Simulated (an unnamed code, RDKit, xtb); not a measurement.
# C4H5FO2: ranking a sample of isomers

Which of a sample of isomers of C4H5FO2 is the most stable in the gas at 298.15 K, and what are its properties? The sample is small against all isomers, and the most stable one of this formula need not be in it.

The funnel: GFN2-xTB relaxations, single points with a density functional, relaxations at PBE0-D3(BJ)/def2-SVP, harmonic vibrations (at GFN2-xTB), and a last energy at a higher level. All values are calculated.

## Step 1: Drawing up candidates

Isomers were taken from a list of plausible structures; this is a sample, not all of them. That gives 14 candidates.

| label | SMILES | spin |
| --- | --- | --- |
| c060 | O=C1CCO[C@@H]1F | singlet |
| c066 | C/C(F)=C\OC=O | singlet |
| c140 | O=C1COC[C@@H]1F | singlet |
| c155 | C=CC(=O)OCF | singlet |
| c226 | O=C/C(F)=C/CO | singlet |
| c238 | O=CC1(F)COC1 | singlet |
| c239 | CCOC(F)=C=O | singlet |
| c283 | C[C@]1(F)COC1=O | singlet |
| c503 | C=C(F)C(=O)OC | singlet |
| c524 | C=C(CF)OC=O | singlet |
| c535 | F[C@@H]1OC=CCO1 | singlet |
| c656 | CO/C=C\C(=O)F | singlet |
| c847 | O[C@@H]1COC=C1F | singlet |
| c955 | CO/C(C=O)=C/F | singlet |

Candidates are built by distance geometry, with a force field where one applies, in up to four conformers (letters a to d).

## Step 2: Search with GFN2-xTB

All 29 starts are relaxed the same way. One of them, c283a (taken from a list of plausible isomers, embedded by distance geometry and MMFF94), in full:

The input, start.xyz:

```xyz
12
c283a
C     -0.418871     1.309451     0.448407
C      0.076241    -0.138906     0.232750
C     -0.743275    -1.029698    -0.754511
C     -0.496075    -1.174572     1.241075
F      1.394141    -0.242506     0.153716
O     -1.185834    -1.872665     0.296482
O     -0.466637    -1.387823     2.449978
H     -0.129071     1.915470    -0.460170
H      0.048084     1.719914     1.344615
H     -1.500140     1.349966     0.553153
H     -0.081214    -1.544925    -1.456458
H     -1.530067    -0.565599    -1.263944
```

Started as:

```bash
$ xtb start.xyz --gfn 2 --opt
```

The program printed (excerpt; [...] marks lines left out):

```text
* xtb version 6.7.1
[...]
          :  # basis functions                  33          :
[...]
          :  # electrons                        40          :
[...]
          :  Hamiltonian                  GFN2-xTB          :
[...]
          :  net charge                          0          :
          :  unpaired electrons                  0          :
[...]
   *** convergence criteria satisfied after 11 iterations ***
[...]
   *** GEOMETRY OPTIMIZATION CONVERGED AFTER 7 ITERATIONS ***
[...]
   *** convergence criteria satisfied after 3 iterations ***
[...]
         ::                     SUMMARY                     ::
         :::::::::::::::::::::::::::::::::::::::::::::::::::::
         :: total energy             -23.960120452606 Eh    ::
         :: gradient norm              0.000764570925 Eh/a0 ::
         :: HOMO-LUMO gap              4.580735525717 eV    ::
         ::.................................................::
         :: SCC energy               -24.155271178340 Eh    ::
         :: -> isotropic ES            0.051455939835 Eh    ::
         :: -> anisotropic ES          0.002280645900 Eh    ::
         :: -> anisotropic XC         -0.003520916164 Eh    ::
         :: -> dispersion             -0.006806734166 Eh    ::
         :: repulsion energy           0.195150725735 Eh    ::
         :: add. restraining           0.000000000000 Eh    ::
         :: total charge               0.000000000000 e     ::
         :::::::::::::::::::::::::::::::::::::::::::::::::::::
[...]
        20        2.0000           -0.4367300             -11.8840 (HOMO)
        21                         -0.2683911              -7.3033 (LUMO)
[...]
     #   Z          covCN         q      C6AA      α(0)
     1   6 C        3.753    -0.122    22.899     6.824
     2   6 C        3.756     0.140    18.367     6.111
     3   6 C        4.080     0.056    19.563     6.282
     4   6 C        3.093     0.357    20.869     7.487
     5   9 F        0.785    -0.232    11.574     4.019
     6   8 O        1.751    -0.257    18.246     5.768
     7   8 O        0.856    -0.314    20.043     6.002
     8   1 H        0.925     0.074     2.043     2.235
     9   1 H        0.925     0.082     1.954     2.186
    10   1 H        0.925     0.062     2.176     2.307
    11   1 H        0.924     0.083     1.952     2.185
    12   1 H        0.925     0.071     2.069     2.250
[...]
     #   Z sym  total        # sym  WBO       # sym  WBO       # sym  WBO
 ---------------------------------------------------------------------------
     1   6 C    3.985 --     2 C    0.995    10 H    0.982     8 H    0.977
                             9 H    0.976
     2   6 C    3.900 --     1 C    0.995     3 C    0.967     5 F    0.934
                             4 C    0.900
     3   6 C    3.921 --    12 H    0.972    11 H    0.970     2 C    0.967
                             6 O    0.950
     4   6 C    3.922 --     7 O    1.850     6 O    1.106     2 C    0.900
     5   9 F    1.032 --     2 C    0.934
     6   8 O    2.292 --     4 C    1.106     3 C    0.950     7 O    0.189
     7   8 O    2.156 --     4 C    1.850     6 O    0.189
     8   1 H    0.995 --     1 C    0.977
     9   1 H    0.993 --     1 C    0.976
    10   1 H    0.996 --     1 C    0.982
[...]
molecular dipole:
                 x           y           z       tot (Debye)
 q only:       -0.475       0.904      -1.085
   full:       -0.567       0.902      -1.300       4.272
molecular quadrupole (traceless):
[...]
          | TOTAL ENERGY              -23.960120452606 Eh   |
          | GRADIENT NORM               0.000764570925 Eh/α |
          | HOMO-LUMO GAP               4.580735525717 eV   |
           -------------------------------------------------
[...]
```

## Step 3: The minima found

29 of the 29 relaxations converged; 1 ended on a minimum already found. 28 distinct structures remain, the lowest 22 here:

| label | start | SMILES after | spin | energy (kcal/mol) |
| --- | --- | --- | --- | --- |
| c060a | drawn | O=C1CCO[C@@H]1F | singlet | 0.0 |
| c535a | drawn | F[C@@H]1OC=CCO1 | singlet | 3.6 |
| c283a | drawn | C[C@]1(F)COC1=O | singlet | 3.9 |
| c140a | drawn | O=C1COC[C@@H]1F | singlet | 7.0 |
| c066a | drawn | C/C(F)=C\OC=O | singlet | 8.8 |
| c155c | drawn | C=CC(=O)OCF | singlet | 10.8 |
| c155d | drawn | C=CC(=O)OCF | singlet | 11.5 |
| c503a | drawn | C=C(F)C(=O)OC | singlet | 11.8 |
| c656b | drawn | CO/C=C\C(=O)F | singlet | 12.2 |
| c155a | drawn | C=CC(=O)OCF | singlet | 12.3 |
| c847b | drawn | O[C@@H]1COC=C1F | singlet | 12.7 |
| c656a | drawn | CO/C=C\C(=O)F | singlet | 12.8 |
| c155b | drawn | C=CC(=O)OCF | singlet | 12.9 |
| c847a | drawn | O[C@@H]1COC=C1F | singlet | 13.0 |
| c503b | drawn | C=C(F)C(=O)OC | singlet | 13.3 |
| c524a | drawn | C=C(CF)OC=O | singlet | 13.9 |
| c524c | drawn | C=C(CF)OC=O | singlet | 15.2 |
| c524b | drawn | C=C(CF)OC=O | singlet | 16.0 |
| c238a | drawn | O=CC1(F)COC1 | singlet | 30.3 |
| c955b | drawn | CO/C(C=O)=C/F | singlet | 32.2 |
| c226a | drawn | O=C/C(F)=C/CO | singlet | 32.4 |
| c226c | drawn | O=C/C(F)=C/CO | singlet | 32.5 |

## Step 4: Screening with a density functional

A choice of the minima (the low ones first, few conformers of a pattern, up to a cap) and the lowest that fell apart get a single point at r2SCAN-D4/def2-SVP on the tight-binding geometry, and one at HF/STO-3G for comparison. The lowest singlets are also tried as triplets at the same geometry (label ending in t). Within 30 kcal/mol but not screened, among others: c155a, c155b, c524b. The first, c060a:

The input, input.yaml:

```yaml
crystal:
  periodic: [false, false, false]
  atoms:
    - {symbol: C, position_ang: [-1.527581, 0.080750, 0.532752]}
    - {symbol: C, position_ang: [-0.252094, 0.875696, 0.677781]}
    - {symbol: C, position_ang: [0.812353, -0.049485, 0.084828]}
    - {symbol: C, position_ang: [-1.080923, -1.288962, -0.028812]}
    - {symbol: F, position_ang: [-1.381938, -1.285824, -1.387739]}
    - {symbol: O, position_ang: [-2.645540, 0.405271, 0.793970]}
    - {symbol: O, position_ang: [0.267004, -1.368682, 0.166100]}
    - {symbol: H, position_ang: [-0.083732, 1.065488, 1.739230]}
    - {symbol: H, position_ang: [-0.333445, 1.834128, 0.168164]}
    - {symbol: H, position_ang: [1.011897, 0.199347, -0.963861]}
    - {symbol: H, position_ang: [1.748962, -0.062372, 0.640819]}
    - {symbol: H, position_ang: [-1.592183, -2.157024, 0.397788]}
basis:
  gaussian:
    orbitals: def2-SVP
scf:
  lower_state_search: off
hamiltonian:
  xc: {name: r2SCAN}
  dispersion: d4
```

Started as:

```bash
$ dft run input.yaml --threads 2 --pin off --max-ram 4350MiB --events-out events.jsonl --progress --plain --runs-dir runs
```

The program printed (excerpt; [...] marks lines left out):

```text
Warning: RAYON_NUM_THREADS=2 ignored (pool sized by the plan → 2); use --threads N
Functional definition: r2SCAN
  name "r2SCAN"
[...]
1356 factors; their error is unknown
[...]
mean field -11025.78353038 eV, -405.1900711971 hartree, gradient 5.1e-6 eV, S^2 0.000000; 0 other end points of the search recorded, 0 dependent functions left out
reference -11025.78353825 eV, -405.1900714860 hartree; 27, 27 occupied and 96, 96 virtual orbitals, 1356 factors
Total energy: -11025.84773741 eV, -405.1924307617 hartree
Checks for a lower state left out: stability, starts, cluster_reference, orbital_swaps, neighbouring_geometries, increment
```

Wall time 2 s (2 threads of Intel Xeon, shared host).

Relative energies in kcal/mol, each column from its lowest structure that stays in one piece:

| label | SMILES | spin | GFN2-xTB | HF/STO-3G | r2SCAN-D4/def2-SVP |
| --- | --- | --- | --- | --- | --- |
| c283a | C[C@]1(F)COC1=O | singlet | 3.9 | 8.6 | 0.0 |
| c060a | O=C1CCO[C@@H]1F | singlet | 0.0 | 0.0 | 0.2 |
| c155c | C=CC(=O)OCF | singlet | 10.8 | 34.5 | 0.4 |
| c155d | C=CC(=O)OCF | singlet | 11.5 | 35.0 | 0.8 |
| c656a | CO/C=C\C(=O)F | singlet | 12.8 | 37.3 | 2.1 |
| c503a | C=C(F)C(=O)OC | singlet | 11.8 | 33.9 | 2.2 |
| c656b | CO/C=C\C(=O)F | singlet | 12.2 | 37.8 | 2.2 |
| c503b | C=C(F)C(=O)OC | singlet | 13.3 | 33.8 | 2.8 |
| c066a | C/C(F)=C\OC=O | singlet | 8.8 | 33.8 | 3.9 |
| c535a | F[C@@H]1OC=CCO1 | singlet | 3.6 | 10.2 | 9.7 |
| c524a | C=C(CF)OC=O | singlet | 13.9 | 46.4 | 10.9 |
| c140a | O=C1COC[C@@H]1F | singlet | 7.0 | 5.9 | 12.2 |
| c524c | C=C(CF)OC=O | singlet | 15.2 | 44.7 | 13.4 |
| c847b | O[C@@H]1COC=C1F | singlet | 12.7 | 22.4 | 24.8 |
| c847a | O[C@@H]1COC=C1F | singlet | 13.0 | 22.6 | 25.2 |
| c060at | O=C1CCO[C@@H]1F | triplet | – | – | 76.0 |
| c155ct | C=CC(=O)OCF | triplet | – | – | 84.8 |
| c283at | C[C@]1(F)COC1=O | triplet | – | – | 112.5 |

Measured from c283a, GFN2-xTB misplaces c847a by 16 kcal/mol against r2SCAN-D4/def2-SVP, so minima dropped on its energies alone could hide the lowest isomer.

## Step 5: Relaxing the best candidates

6 candidates are relaxed at PBE0-D3(BJ)/def2-SVP (chosen among the lowest in one piece, one conformer a pattern). The first, c283a:

The input, input.yaml:

```yaml
basis:
  gaussian:
    orbitals: def2-SVP
crystal:
  periodic: [false, false, false]
  atoms:
    - {symbol: C, position_ang: [-0.417439, 1.285528, 0.447734]}
    - {symbol: C, position_ang: [0.042029, -0.144733, 0.257372]}
    - {symbol: C, position_ang: [-0.712932, -1.018932, -0.763520]}
    - {symbol: C, position_ang: [-0.521756, -1.172698, 1.260717]}
    - {symbol: F, position_ang: [1.407893, -0.180250, 0.101092]}
    - {symbol: O, position_ang: [-1.219743, -1.836051, 0.307926]}
    - {symbol: O, position_ang: [-0.456178, -1.359055, 2.427455]}
    - {symbol: H, position_ang: [-0.140315, 1.878169, -0.421857]}
    - {symbol: H, position_ang: [0.066999, 1.699835, 1.328892]}
    - {symbol: H, position_ang: [-1.494648, 1.319077, 0.584627]}
    - {symbol: H, position_ang: [-0.068887, -1.595628, -1.428317]}
    - {symbol: H, position_ang: [-1.517742, -0.537155, -1.317028]}
hamiltonian:
  xc: {name: PBE0}
  dispersion: d3bj
scf:
  lower_state_search: "off"
relax:
  f_tol: 0.006
```

Started as:

```bash
$ dft run input.yaml --threads 2 --pin off --max-ram 4350MiB --events-out events.jsonl --progress --plain --runs-dir runs
```

The program printed (excerpt; [...] marks lines left out):

```text
Warning: RAYON_NUM_THREADS=2 ignored (pool sized by the plan → 2); use --threads N
[...]
Functional definition: PBE0
  name "PBE0"
[...]
1365 factors; integrals over basis functions are off by at most 2.8e-4 eV
[...]
mean field -11019.73168480 eV, -404.9676699741 hartree, gradient 2.0e-6 eV, S^2 0.000000; 0 other end points of the search recorded, 0 dependent functions left out
[...]
reference -11019.73170659 eV, -404.9676707749 hartree; 27, 27 occupied and 96, 96 virtual orbitals, 1365 factors
relax step   1: F+E_penalty+E_count = -11019.94046010 eV  Δ(F+E_penalty+E_count) = +0.000e0 eV  max|allowed force component| = 7.307e-1 eV/Å  Δτ_max = 0.0000 Å  (17 SCF iters, accepted)
[...]
relax step   5: F+E_penalty+E_count = -11019.96510443 eV  Δ(F+E_penalty+E_count) = -5.273e-5 eV  max|allowed force component| = 8.160e-3 eV/Å  Δτ_max = 0.0046 Å  (15 SCF iters, accepted)
[...]
Atom 3 at    -0.511485    -1.165764     1.260522 Å, force     0.001691    -0.005157    -0.001552 eV/Å
Atom 4 at     1.392578    -0.185539     0.112365 Å, force    -0.001992     0.000589     0.000866 eV/Å
Atom 5 at    -1.221971    -1.842000     0.320898 Å, force    -0.001571     0.002791    -0.000822 eV/Å
Atom 6 at    -0.429004    -1.377973     2.422131 Å, force     0.000168     0.001936     0.000502 eV/Å
Atom 7 at    -0.105424     1.892646    -0.419860 Å, force     0.000190     0.000482    -0.000060 eV/Å
Atom 8 at     0.049687     1.689392     1.351062 Å, force    -0.000122     0.000180     0.000492 eV/Å
Atom 9 at    -1.506551     1.340270     0.548749 Å, force    -0.000570     0.000430    -0.000044 eV/Å
Atom 10 at    -0.058866    -1.588191    -1.424942 Å, force     0.000155    -0.000183    -0.000502 eV/Å
Atom 11 at    -1.541199    -0.548298    -1.316605 Å, force    -0.000160     0.000265    -0.000423 eV/Å
Dipole moment:    -0.162396     0.474535    -0.642973 e Å
Checks for a lower state left out: stability, starts, cluster_reference, orbital_swaps, neighbouring_geometries, increment
```

Wall time 18 s (2 threads of Intel Xeon, shared host).

Energy change by step (eV): 0.0000, -0.0209, -0.0244, -0.0246, -0.0246, -0.0246.

After the run. Bond lengths: C1–C2 1.504 Å, C2–C3 1.534 Å, C2–C4 1.542 Å, C2–F5 1.365 Å, C3–O6 1.446 Å, C4–O6 1.358 Å, C4–O7 1.184 Å, C1–H8 1.100 Å, C1–H9 1.099 Å, C1–H10 1.099 Å, C3–H11 1.099 Å, C3–H12 1.099 Å. Some angles: C1–C2–C3 118.7°, C1–C2–C4 116.0°, C1–C2–F5 110.0°, C3–C2–C4 82.8°, C3–C2–F5 114.0°, C4–C2–F5 113.2°, C2–C3–O6 90.5°, C2–C4–O6 93.5°, C2–C4–O7 137.7°, O6–C4–O7 128.8°.

## Step 6: After refinement

| label | spin | r2SCAN-D4/def2-SVP (kcal/mol) | PBE0-D3(BJ)/def2-SVP, relaxed (kcal/mol) | time |
| --- | --- | --- | --- | --- |
| c060a | singlet | 0.2 | 0.0 | 25 s |
| c283a | singlet | 0.0 | 0.3 | 18 s |
| c155c | singlet | 0.4 | 2.5 | 39 s |
| c656a | singlet | 2.1 | 5.3 | 43 s |
| c503a | singlet | 2.2 | 5.4 | 16 s |
| c066a | singlet | 3.9 | 6.0 | 20 s |

c060a: Bond lengths: C1–C2 1.518 Å, C2–C3 1.522 Å, C1–C4 1.539 Å, C4–F5 1.377 Å, C1–O6 1.197 Å, C3–O7 1.431 Å, C4–O7 1.362 Å, C2–H8 1.102 Å, C2–H9 1.099 Å, C3–H10 1.103 Å, C3–H11 1.097 Å, C4–H12 1.100 Å. Some angles: C1–C2–C3 102.8°, C2–C1–C4 105.6°, C2–C1–O6 128.3°, C4–C1–O6 126.1°, C2–C3–O7 105.0°, C1–C4–F5 106.8°, C1–C4–O7 105.2°, F5–C4–O7 111.3°, C3–O7–C4 108.9°, C1–C2–H8 108.0°.

c283a: Bond lengths: C1–C2 1.504 Å, C2–C3 1.534 Å, C2–C4 1.542 Å, C2–F5 1.365 Å, C3–O6 1.446 Å, C4–O6 1.358 Å, C4–O7 1.184 Å, C1–H8 1.100 Å, C1–H9 1.099 Å, C1–H10 1.099 Å, C3–H11 1.099 Å, C3–H12 1.099 Å. Some angles: C1–C2–C3 118.7°, C1–C2–C4 116.0°, C1–C2–F5 110.0°, C3–C2–C4 82.8°, C3–C2–F5 114.0°, C4–C2–F5 113.2°, C2–C3–O6 90.5°, C2–C4–O6 93.5°, C2–C4–O7 137.7°, O6–C4–O7 128.8°.

c155c: Bond lengths: C1–C2 1.334 Å, C2–C3 1.479 Å, C4–F5 1.353 Å, C3–O6 1.201 Å, C3–O7 1.359 Å, C4–O7 1.394 Å, C1–H8 1.092 Å, C1–H9 1.094 Å, C2–H10 1.093 Å, C4–H11 1.100 Å, C4–H12 1.100 Å. Some angles: C1–C2–C3 120.3°, C2–C3–O6 126.1°, C2–C3–O7 110.4°, O6–C3–O7 123.5°, F5–C4–O7 109.8°, C3–O7–C4 117.1°, C1–C2–H10 122.7°, C3–C2–H10 117.0°, C2–C1–H8 121.7°, C2–C1–H9 119.9°.

c656a: Bond lengths: C2–C3 1.350 Å, C3–C4 1.457 Å, C4–F5 1.342 Å, C1–O6 1.410 Å, C2–O6 1.322 Å, C4–O7 1.190 Å, C1–H8 1.096 Å, C1–H9 1.103 Å, C1–H10 1.103 Å, C2–H11 1.100 Å, C3–H12 1.090 Å. Some angles: C2–C3–C4 127.7°, C3–C2–O6 125.4°, C3–C4–F5 113.4°, C3–C4–O7 126.3°, F5–C4–O7 120.2°, C1–O6–C2 117.0°, C2–C3–H12 117.6°, C4–C3–H12 114.7°, C3–C2–H11 118.7°, O6–C2–H11 115.9°.

## Step 7: Are they minima? Harmonic frequencies

The lowest few in one piece go on as finalists (c066a drops out). In this search the thermal terms come from GFN2-xTB at its own nearest minimum. The first, c060a:

The input, start.xyz:

```xyz
12
c060a
C     -1.523714     0.071608     0.520757
C     -0.244727     0.875363     0.675556
C      0.809235    -0.048807     0.081965
C     -1.088511    -1.294469    -0.038582
F     -1.367412    -1.278784    -1.387147
O     -2.643439     0.402699     0.782108
O      0.252883    -1.362432     0.188542
H     -0.083655     1.054127     1.751021
H     -0.340718     1.854426     0.185790
H      1.009123     0.186307    -0.976585
H      1.762247    -0.053399     0.625318
H     -1.598533    -2.158308     0.412276
```

Started as:

```bash
$ xtb start.xyz --gfn 2 --ohess tight
```

The program printed (excerpt; [...] marks lines left out):

```text
* xtb version 6.7.1
[...]
          :  # basis functions                  33          :
[...]
          :  # electrons                        40          :
[...]
          :  Hamiltonian                  GFN2-xTB          :
[...]
          :  net charge                          0          :
          :  unpaired electrons                  0          :
[...]
   *** convergence criteria satisfied after 10 iterations ***
[...]
   *** GEOMETRY OPTIMIZATION CONVERGED AFTER 7 ITERATIONS ***
[...]
   *** convergence criteria satisfied after 3 iterations ***
[...]
         ::                     SUMMARY                     ::
         :::::::::::::::::::::::::::::::::::::::::::::::::::::
         :: total energy             -23.966392392205 Eh    ::
         :: gradient norm              0.000204612178 Eh/a0 ::
         :: HOMO-LUMO gap              3.632653685898 eV    ::
         ::.................................................::
         :: SCC energy               -24.155102691852 Eh    ::
         :: -> isotropic ES            0.053217304795 Eh    ::
         :: -> anisotropic ES          0.000774081409 Eh    ::
         :: -> anisotropic XC         -0.003992256090 Eh    ::
         :: -> dispersion             -0.006896615594 Eh    ::
         :: repulsion energy           0.188710299646 Eh    ::
         :: add. restraining           0.000000000000 Eh    ::
         :: total charge              -0.000000000000 e     ::
         :::::::::::::::::::::::::::::::::::::::::::::::::::::
[...]
        20        2.0000           -0.4270109             -11.6196 (HOMO)
        21                         -0.2935132              -7.9869 (LUMO)
[...]
molecular dipole:
                 x           y           z       tot (Debye)
 q only:        1.018       0.591       0.583
   full:        1.094       0.589       0.622       3.532
molecular quadrupole (traceless):
[...]
          | TOTAL ENERGY              -23.966392392206 Eh   |
          | TOTAL ENTHALPY            -23.872770025717 Eh   |
          | TOTAL FREE ENERGY         -23.910278799431 Eh   |
          | GRADIENT NORM               0.000204644352 Eh/α |
[...]
```

## Step 8: Thermal terms of the finalists

As xtb prints them, at 298.15 K, with its own treatment of low modes:

| label | SMILES | spin | lowest mode (cm⁻¹) | zero-point (kcal/mol) | G − E (kcal/mol) |
| --- | --- | --- | --- | --- | --- |
| c060a | O=C1CCO[C@@H]1F | singlet | 85 | 54.3 | 35.2 |
| c283a | C[C@]1(F)COC1=O | singlet | 135 | 54.0 | 34.8 |
| c155c | C=CC(=O)OCF | singlet | 60 | 52.8 | 32.6 |
| c656a | CO/C=C\C(=O)F | singlet | 52 | 52.8 | 32.3 |
| c503a | C=C(F)C(=O)OC | singlet | 43 | 52.5 | 32.1 |

## Step 9: Last filter: a higher level

Single points at CCSD(T)/def2-SVP + MP2/def2-TZVPP - MP2/def2-SVP on the refined geometries decide the order.

c060a, CCSD(T)/def2-SVP:

The input, input.yaml:

```yaml
basis:
  gaussian:
    orbitals: def2-SVP
crystal:
  periodic: [false, false, false]
  atoms:
    - {symbol: C, position_ang: [-1.523714, 0.071608, 0.520757]}
    - {symbol: C, position_ang: [-0.244727, 0.875363, 0.675556]}
    - {symbol: C, position_ang: [0.809235, -0.048807, 0.081965]}
    - {symbol: C, position_ang: [-1.088511, -1.294469, -0.038582]}
    - {symbol: F, position_ang: [-1.367412, -1.278784, -1.387147]}
    - {symbol: O, position_ang: [-2.643439, 0.402699, 0.782108]}
    - {symbol: O, position_ang: [0.252883, -1.362432, 0.188542]}
    - {symbol: H, position_ang: [-0.083655, 1.054127, 1.751021]}
    - {symbol: H, position_ang: [-0.340718, 1.854426, 0.185790]}
    - {symbol: H, position_ang: [1.009123, 0.186307, -0.976585]}
    - {symbol: H, position_ang: [1.762247, -0.053399, 0.625318]}
    - {symbol: H, position_ang: [-1.598533, -2.158308, 0.412276]}
correlation:
  method: ccsd_t
  frozen_orbitals: {H: 0, C: 1, F: 1, O: 1}
```

Started as:

```bash
$ dft run input.yaml --threads 2 --pin off --max-ram 4350MiB --events-out events.jsonl --progress --plain --runs-dir runs
```

The program printed (excerpt; [...] marks lines left out):

```text
Warning: RAYON_NUM_THREADS=2 ignored (pool sized by the plan → 2); use --threads N
Functional definition: HF
  name "HF"
[...]
1228 factors; integrals over basis functions are off by at most 1.3e-3 eV
[...]
mean field -10972.08873149 eV, -403.2168237334 hartree, gradient 2.1e-6 eV, S^2 0.000000; 0 other end points of the search recorded, 0 dependent functions left out
7 core orbitals not correlated: weight in the atoms' cores, before any rotation towards them, 1.000 or more for the frozen orbitals, at most 0.000 for the correlated occupied ones
reference -10972.08873149 eV, -403.2168237334 hartree; 20, 20 occupied and 96, 96 virtual orbitals, 1228 factors
second order -29.12260969 eV of doubles, -0.00000000 eV of singles
cycle   1  -29.34593851 eV  change   -2.2e-1 eV  update   1.3e-1
[...]
cycle  10  -30.27275126 eV  change   -1.7e-5 eV  update   2.2e-5
perturbative correction -0.90599261 eV, -0.0332946142 hartree
Total energy: -11003.26747536 eV, -404.3626214370 hartree
```

It took 17 s on 2 threads of Intel Xeon, shared host; peak memory 0.86 GiB.

(Part 1 of 2 ends here.)
